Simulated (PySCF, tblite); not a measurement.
# C4H11BS: geometry, infrared bands and NMR shifts

Wanted: the infrared bands and NMR shifts of C4H11BS (`[BH3-][S+]1CCCC1`), by calculation.

The runs use tblite 0.8.0 and PySCF 2.14.0, with density-fitted response routines of our own; the level of theory stands in each step. All values are computed, except where a source is named. Atoms count from 0, in the outputs and in this text.

## (1) The starting structure

17 atoms, charge 0, multiplicity 1; geometry from: force field or distance geometry start.

Bonds of the start (Å): B0–S1 1.87, S1–C2 1.77, C2–C3 1.54, C3–C4 1.52, C4–C5 1.53, C5–S1 1.77, B0–H6 1.18, B0–H7 1.19, B0–H8 1.19, C2–H9 1.11, C2–H10 1.11, C3–H11 1.12, C3–H12 1.10, C4–H13 1.11, C4–H14 1.11, C5–H15 1.12, C5–H16 1.10.

## (2) Optimising the geometry with GFN2-xTB

What the job is given:

```
{"job": {"kind": "relax", "xc": "GFN2-xTB", "basis": "xTB"}, "charge": 0, "multiplicity": 1}
B      2.348700     0.077100     0.465900
S      0.928700    -0.165500    -0.730900
C     -0.176600    -1.398800    -0.100600
C     -1.561100    -0.725300    -0.107900
C     -1.371300     0.769500     0.126500
C     -0.163700     1.220600    -0.692700
H      2.960000    -0.929300     0.563000
H      3.058700     0.948400     0.065300
H      1.914400     0.385800     1.534700
H      0.097500    -1.683400     0.934600
H     -0.181100    -2.294600    -0.759200
H     -2.208700    -1.170500     0.696400
H     -2.055400    -0.895700    -1.074300
H     -2.275100     1.331400    -0.189500
H     -1.183900     0.969300     1.200800
H      0.324400     2.107500    -0.214900
H     -0.462500     1.465600    -1.727200
```

On the command line:

```bash
> OMP_NUM_THREADS=1 python probes_run.py task.json out
```

This one command runs all jobs of the session in turn.

Standard output:

```text
step      E/eV     max force
  0    -507.42412    2.833
  1    -507.64297    1.364
  2    -507.71895    0.469
  3    -507.73915    0.406
  4    -507.75426    0.269
  5    -507.76078    0.209
  6    -507.76422    0.197
  7    -507.76799    0.164
  8    -507.77339    0.226
  9    -507.77911    0.295
 10    -507.78432    0.316
 11    -507.78945    0.300
 12    -507.79542    0.254
 13    -507.80169    0.201
 14    -507.80679    0.181
 15    -507.81036    0.203
 16    -507.81381    0.235
 17    -507.81849    0.239
 18    -507.82281    0.157
 19    -507.82507    0.093
 20    -507.82596    0.060
 21    -507.82656    0.074
 22    -507.82723    0.076
 23    -507.82782    0.053
 24    -507.82824    0.054
 25    -507.82858    0.042
 26    -507.82890    0.050
 27    -507.82916    0.036
 28    -507.82935    0.037
 29    -507.82952    0.036
 30    -507.82972    0.036
 31    -507.83002    0.050
 32    -507.83042    0.055
 33    -507.83085    0.049
 34    -507.83126    0.042
 35    -507.83162    0.042
 36    -507.83194    0.048
 37    -507.83226    0.042
 38    -507.83257    0.044
 39    -507.83279    0.034
 40    -507.83293    0.025
 41    -507.83303    0.027
 42    -507.83313    0.025
 43    -507.83324    0.027
 44    -507.83335    0.023
 45    -507.83343    0.023
 46    -507.83350    0.020
 47    -507.83358    0.022
 48    -507.83368    0.025
 49    -507.83382    0.036
 50    -507.83403    0.050
 51    -507.83434    0.054
 52    -507.83474    0.058
 53    -507.83514    0.051
 54    -507.83550    0.043
 55    -507.83579    0.038
 56    -507.83602    0.039
 57    -507.83618    0.028
 58    -507.83626    0.017
 59    -507.83630    0.015
 60    -507.83633    0.014
 61    -507.83636    0.014
 62    -507.83638    0.010
```

The steps of the relaxation: (not every step is listed)

```tsv
step	energy from step 0 (eV)	largest force (eV/Å)
0	0.0000	2.8326
1	-0.2188	1.3637
2	-0.2948	0.4687
3	-0.3150	0.4059
4	-0.3301	0.2689
5	-0.3367	0.2089
6	-0.3401	0.1966
7	-0.3439	0.1637
8	-0.3493	0.2258
12	-0.3713	0.2543
16	-0.3897	0.2348
20	-0.4018	0.0602
24	-0.4041	0.0542
28	-0.4052	0.0366
32	-0.4063	0.0550
36	-0.4078	0.0482
40	-0.4088	0.0252
44	-0.4092	0.0229
48	-0.4096	0.0249
52	-0.4106	0.0579
56	-0.4119	0.0391
57	-0.4121	0.0281
58	-0.4121	0.0173
59	-0.4122	0.0153
60	-0.4122	0.0141
61	-0.4122	0.0139
62	-0.4123	0.0096
```

Close pairs (by a distance rule), those that changed most:

```tsv
bond	before (Å)	after (Å)	change (Å)
B0–S1	1.873	1.972	+0.099
S1–C5	1.765	1.838	+0.072
S1–C2	1.772	1.839	+0.067
C3–H11	1.124	1.090	-0.034
C5–H15	1.119	1.087	-0.033
C2–H10	1.112	1.088	-0.024
C4–H13	1.110	1.090	-0.020
C2–C3	1.540	1.520	-0.020
```

The final coordinates are the input of the step that follows.

## (3) Harmonic vibrations with GFN2-xTB

What the job is given:

```
{"job": {"kind": "ir", "xc": "GFN2-xTB", "basis": "xTB"}, "charge": 0, "multiplicity": 1}
B      2.261130     0.126309     0.547169
S      0.984941    -0.237073    -0.911397
C     -0.195721    -1.407341    -0.124735
C     -1.547178    -0.711727    -0.122856
C     -1.260815     0.749573     0.204660
C     -0.163538     1.188506    -0.750905
H      2.847324    -0.897332     0.673175
H      2.927740     1.008124     0.115613
H      1.589626     0.427382     1.480894
H      0.164089    -1.598567     0.884792
H     -0.189763    -2.330971    -0.699037
H     -2.215805    -1.167143     0.608166
H     -2.007487    -0.785050    -1.110098
H     -2.146728     1.374875     0.092902
H     -0.906574     0.829898     1.233620
H      0.406344     2.039313    -0.386912
H     -0.554582     1.403253    -1.744962
```

Standard output:

```text
mode    cm-1     km/mol
  1      99.7      3.97
  2     158.0      1.34
  3     185.4      2.45
  4     231.1      2.60
  5     282.5      0.17
  6     431.9      2.60
  7     466.2      4.58
  8     514.1      3.23
  9     688.7     10.03
 10     689.7      6.25
 11     802.0      5.68
 12     827.1     16.78
 13     834.5      3.94
 14     880.3      2.48
 15     909.3      1.58
 16     951.8      1.00
 17    1013.6      0.06
 18    1022.8      1.82
 19    1053.8      0.48
 20    1093.3     36.52
 21    1094.9    253.01
 22    1130.8      2.49
 23    1185.6      0.45
 24    1199.5      2.70
 25    1225.6     40.26
 26    1236.2     33.30
 27    1238.4      4.03
 28    1243.7      3.50
 29    1304.3      0.11
 30    1326.3      0.61
 31    1442.1      1.82
 32    1446.5      1.48
 33    1472.9      2.23
 34    1484.4      1.06
 35    2465.4    173.89
 36    2498.4    181.96
 37    2503.7    150.30
 38    2981.1      8.23
 39    2990.3      4.20
 40    2999.1     13.05
 41    3000.9     23.53
 42    3005.1     32.59
 43    3008.9     29.16
 44    3023.8     11.06
 45    3031.8      5.33
```

Which atoms move in the most intense modes:

```tsv
cm⁻¹	km/mol	atoms
1093	36.5	H11 23 %, H13 23 %
1095	253.0	H8 29 %, H7 23 %, H6 23 %
1226	40.3	H8 55 %, H7 19 %, H6 18 %
1236	33.3	H7 40 %, H6 40 %
2465	173.9	H8 92 %
2498	182.0	H7 78 %, H6 13 %
2504	150.3	H6 80 %, H7 15 %
3005	32.6	H13 59 %, H11 20 %, H14 11 %
```

## (4) NMR shieldings: PBE0/pcSseg-1

Settings changed since step 3:

```diff
@@ -1,2 +1,2 @@
-{"job": {"kind": "ir", "xc": "GFN2-xTB", "basis": "xTB"}, "charge": 0, "multiplicity": 1}
+{"job": {"kind": "nmr", "xc": "PBE0", "basis": "pcSseg-1"}, "charge": 0, "multiplicity": 1}
 B      2.261130     0.126309     0.547169
```

With the program's defaults for keys left out, this is: GIAO PBE0/pcSseg-1 NMR shielding, non-relativistic, gas phase.

Standard output:

```text
coarse grid: 13880 points
cycle   1  E = -581.5691300244  dE =  5.594e-01  |g| = 3.975e-01  |ddm| = 3.522e+00
cycle   2  E = -581.5734335260  dE = -4.304e-03  |g| = 3.968e-01  |ddm| = 9.189e-01
cycle   3  E = -581.6220602522  dE = -4.863e-02  |g| = 4.151e-02  |ddm| = 4.668e-01
cycle   4  E = -581.6224572668  dE = -3.970e-04  |g| = 1.626e-02  |ddm| = 7.893e-02
cycle   5  E = -581.6225282267  dE = -7.096e-05  |g| = 5.728e-03  |ddm| = 2.497e-02
cycle   6  E = -581.6225367017  dE = -8.475e-06  |g| = 1.181e-03  |ddm| = 6.516e-03
final grid: 126880 points
cycle   7  E = -581.6609908773  dE = -4.248e-05  |g| = 8.379e-03  |ddm| = 2.937e-02
cycle   8  E = -581.6609816442  dE =  9.233e-06  |g| = 1.040e-02  |ddm| = 1.593e-02
cycle   9  E = -581.6610090596  dE = -2.742e-05  |g| = 8.334e-04  |ddm| = 9.621e-03
cycle  10  E = -581.6610092594  dE = -1.998e-07  |g| = 1.838e-04  |ddm| = 1.135e-03
cycle  11  E = -581.6610092690  dE = -9.683e-09  |g| = 5.344e-05  |ddm| = 2.657e-04
cycle  12  E = -581.6610092699  dE = -8.097e-10  |g| = 1.056e-05  |ddm| = 8.721e-05
converged SCF energy = -581.6610092699

GIAO shielding tensors (ppm)
atom      isotropic    diamagn.    paramagn.     s11        s22        s33       span
  0 B      124.810     191.310     -66.500    107.955    113.851    152.623     44.668
  1 S      464.010    1056.695    -592.685    260.572    441.731    689.728    429.156
  2 C      137.496     252.328    -114.832    101.425    137.834    173.229     71.804
  3 C      152.019     249.413     -97.394    122.860    160.614    172.581     49.721
  4 C      156.128     248.609     -92.482    128.206    166.671    173.506     45.300
  5 C      139.857     252.874    -113.017    103.068    146.783    169.719     66.651
  6 H       29.780      30.109      -0.329     26.431     27.348     35.561      9.130
  7 H       29.771      30.141      -0.370     26.239     27.172     35.902      9.664
  8 H       30.041      30.749      -0.709     26.028     28.134     35.960      9.932
  9 H       29.211      31.188      -1.977     24.025     28.126     35.482     11.458
 10 H       28.594      30.315      -1.722     23.556     26.461     35.765     12.209
 11 H       29.489      29.564      -0.075     24.320     26.555     37.593     13.273
 12 H       30.240      30.794      -0.553     25.398     27.641     37.683     12.286
 13 H       29.748      29.626       0.122     24.434     26.977     37.831     13.397
 14 H       29.571      30.839      -1.269     25.324     27.412     35.976     10.651
 15 H       28.999      30.819      -1.820     24.052     27.061     35.886     11.835
 16 H       29.000      31.054      -2.055     23.395     26.681     36.923     13.527
```

Wall time 33 s (1 thread of Arm Neoverse V1, shared host); peak memory 0.75 GiB.

The references, computed at this level on geometries of the same kind, shield at (ppm): ¹H TMS 31.72, ¹³C TMS 186.9, ¹¹B BF3·OEt2 100.1, ³³S CS2 504. Their shielding less the atom's gives the shift. The references are single molecules in the gas phase. Atoms listed in one row are averaged.

```tsv
atoms	environment	σ (ppm)	δ (ppm)	δ scaled to CDCl3
C2, C5	sp3 CH2 bonded to S	138.7	48.2	40.8
C3, C4	sp3 CH2 in a ring	154.1	32.9	30.1
H10, H16	hydrogen on an sp3 CH2 bonded to S	28.80	2.92	2.86
H9, H15	hydrogen on an sp3 CH2 bonded to S	29.11	2.61	2.57
H11, H14	hydrogen on an sp3 CH2 in a ring	29.53	2.19	2.17
H6, H7, H8	hydrogen on a boron bonded to S	29.86	1.85	–
H12, H13	hydrogen on an sp3 CH2 in a ring	29.99	1.72	1.73
B0	boron bonded to S, 3 H	124.8	-24.7	–
S1	sulfur bonded to 2 C, B, in a 5-membered ring	464	40	–
```

The scaled column applies a straight-line fit of computed shieldings to shifts measured in CDCl3, with any fitted terms for Cl, Br or S neighbours (root-mean-square error 0.16 ppm for H, 1.9 ppm for C).

The run also stored atomic charges by several schemes (e):

```tsv
atoms	Mulliken	IAO	Hirshfeld	ESP fit
B0	-0.22	-0.53	-0.13	-0.14
S1	0.09	0.49	0.24	0.02
C2, C5	-0.30	-0.34	-0.05	-0.06
C3, C4	-0.23	-0.26	-0.06	-0.13
```

Mayer bond orders: B0–S1 0.63, S1–C2 0.95, C2–C3 1.02, C3–C4 1.02, C4–C5 1.02, C5–S1 0.95.

Ring of atoms S1, C2, C3, C4, C5: NICS(0) -8.7, NICS(1) -5.0, NICS(1)zz -5.5 ppm (means of both faces).

## (5) Summary of results

```
                                                               quantity                             value
                              strongest single infrared mode (GFN2-xTB)             1095 cm⁻¹, 253 km/mol
                                           zero-point energy (GFN2-xTB)                     89.6 kcal/mol
¹³C shifts against TMS (PBE0/pcSseg-1, means over atoms taken as alike)                    48.2, 32.9 ppm
 ¹H shifts against TMS (PBE0/pcSseg-1, means over atoms taken as alike)  2.92, 2.61, 2.19, 1.85, 1.72 ppm
                            ¹¹B shifts against BF3·OEt2 (PBE0/pcSseg-1)                         -24.7 ppm
                                 ³³S shifts against CS2 (PBE0/pcSseg-1)                            40 ppm
```

Over 62 steps the energy fell by 0.412 eV; of the close pairs, B0–S1 changed most, 1.873 to 1.972 Å. No mode is imaginary among the 45: a minimum at this level. GFN2-xTB is a fitted tight-binding method: band positions and strengths are rough. Its intensities can rank the bands wrongly. At PBE0/pcSseg-1: Shielding is most anisotropic at S1 (span 429 ppm, paramagnetic term -593 ppm).
